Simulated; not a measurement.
# BW: which structure is lowest, part 4 of 4

Which of 2 starting structures gives the lowest energy for BW? Each is relaxed alike.

DFT PBE, scalar-relativistic, plane waves, PAW.

## (8) The relaxation (candidate B)

The input, input.yaml:

```yaml
crystal:
  lattice:
    - [2.7958136002, 0.0, 0.0]
    - [0.0, 2.7958136002, 0.0]
    - [0.0, 0.0, 2.7958136002]
  atoms:
    - { symbol: B, position: [0.5, 0.5, 0.5] }
    - { symbol: W, position: [0.0, 0.0, 0.0] }
basis:
  ecutwfc: 420
kpoints:
  mp_grid: { grid: [20, 20, 20] }
hamiltonian:
  xc: pbe
scf:
  occupations: { method: gaussian, width: 0.1 }
output:
  forces: true
  stress: true
  eigenvalues: true
relax:
  adjacent_minimum: "off"
  f_tol: 0.01
  max_steps: 80
  cell: { stress_tol: 0.05 }
```

The run is started by

```sh
> dft run input.yaml --threads 1 --pin off --max-ram 2560MiB --backend cpu --events-out ev --progress --plain --runs-dir out
```

Log, shortened:

```text
Warning: RAYON_NUM_THREADS=1 ignored (pool sized by the plan → 1); use --threads N
[...]
Pseudopotentials: kind: paw
Pseudopotential: B, paw, valence charge 3, recommended cutoff 420 eV (normal), B.paw
Pseudopotential: W, paw, valence charge 14, recommended cutoff 420 eV (normal), W.paw
Functional definition: PBE
[...]
Crystal: 2 atoms, lattice volume = 21.854 Å³
[...]
  F+E_penalty+E_count = -10540.03332744 eV   max|allowed force component| = 1.972e-30 eV/Å   (the final SCF, on the basis selected at the relaxed cell)
  cell:  # Å, volume = 21.8589 Å³
    - [2.7960347267900643, 5.617295671129437e-35, 1.6049416203226965e-35]
    - [5.617295671129437e-35, 2.7960347267900643, 0.0]
    - [1.6049416203226965e-35, 0.0, 2.7960347267900643]
  atoms:
    - { symbol: B, position: [0.49999999999999994, 0.49999999999999994, 0.49999999999999994] }
    - { symbol: W, position: [4.905227143116422e-39, 2.1022402043151193e-39, 4.0788828323810966e-50] }
```

It took 22 s on 1 thread of an Arm CPU, shared host; peak memory 0.37 GiB.

The steps of the relaxation:

```
step  energy from step 1 (eV/cell)  largest force component (eV/Å)  pressure (GPa)  volume (Å³)
   1                        0.0000                          0.0000            0.07        21.85
   2                        0.0000                          0.0000           -0.06        21.86
   3                        0.0000                          0.0000            0.00        21.86
   4                        0.0000                          0.0000            0.00        21.86
```

Step 1 is the start. Step 4 repeats the geometry before it on a plane-wave basis chosen anew for that cell, so its energy need not be comparable with the rows above.

|  | before | after | change |
| --- | --- | --- | --- |
| a (Å) | 2.796 | 2.796 | 0.0 % |
| b (Å) | 2.796 | 2.796 | 0.0 % |
| c (Å) | 2.796 | 2.796 | 0.0 % |
| volume (Å³/atom) | 10.93 | 10.93 | 0.0 % |
| shortest distance (Å) | 2.421 | 2.421 | 0.0 % |
| space group (0.01 Å) | Pm-3m | Pm-3m | same |

The run keeps the 48 symmetry operations of the start, so it could not have lowered the symmetry.

## (9) What came out

The summary covers parts 1 to 4. Changes of volume or cell count from the first structure of part 1.

Formation energies count from the elements, computed with the same settings in runs not shown here.

| candidate | start | space group at the end | atoms | volume (Å³/atom) | energy above the lowest (meV/atom) | gap on the mesh (eV) | formation energy (eV/atom) |
| --- | --- | --- | --- | --- | --- | --- | --- |
| A | MnP type (Pnma, No. 62) | P6_3/mmc | 4 | 11.21 | 0.0 | 0.00 | -0.104 |
| B | CuAu (L1_0) type (P4/mmm, No. 123) | Pm-3m | 2 | 10.93 | 457.7 | 0.00 | +0.354 |

**Reading.** A (P6_3/mmc) is lowest, 458 meV/atom under B. The ranking holds among these candidates alone. Candidate A, B ended in another space group than at the start: Pnma to P6_3/mmc, P4/mmm to Pm-3m. With -0.10 eV/atom the lowest lies under the elements, which doesn't yet make it stable against other compounds of them. Spin-orbit coupling is left out for W.
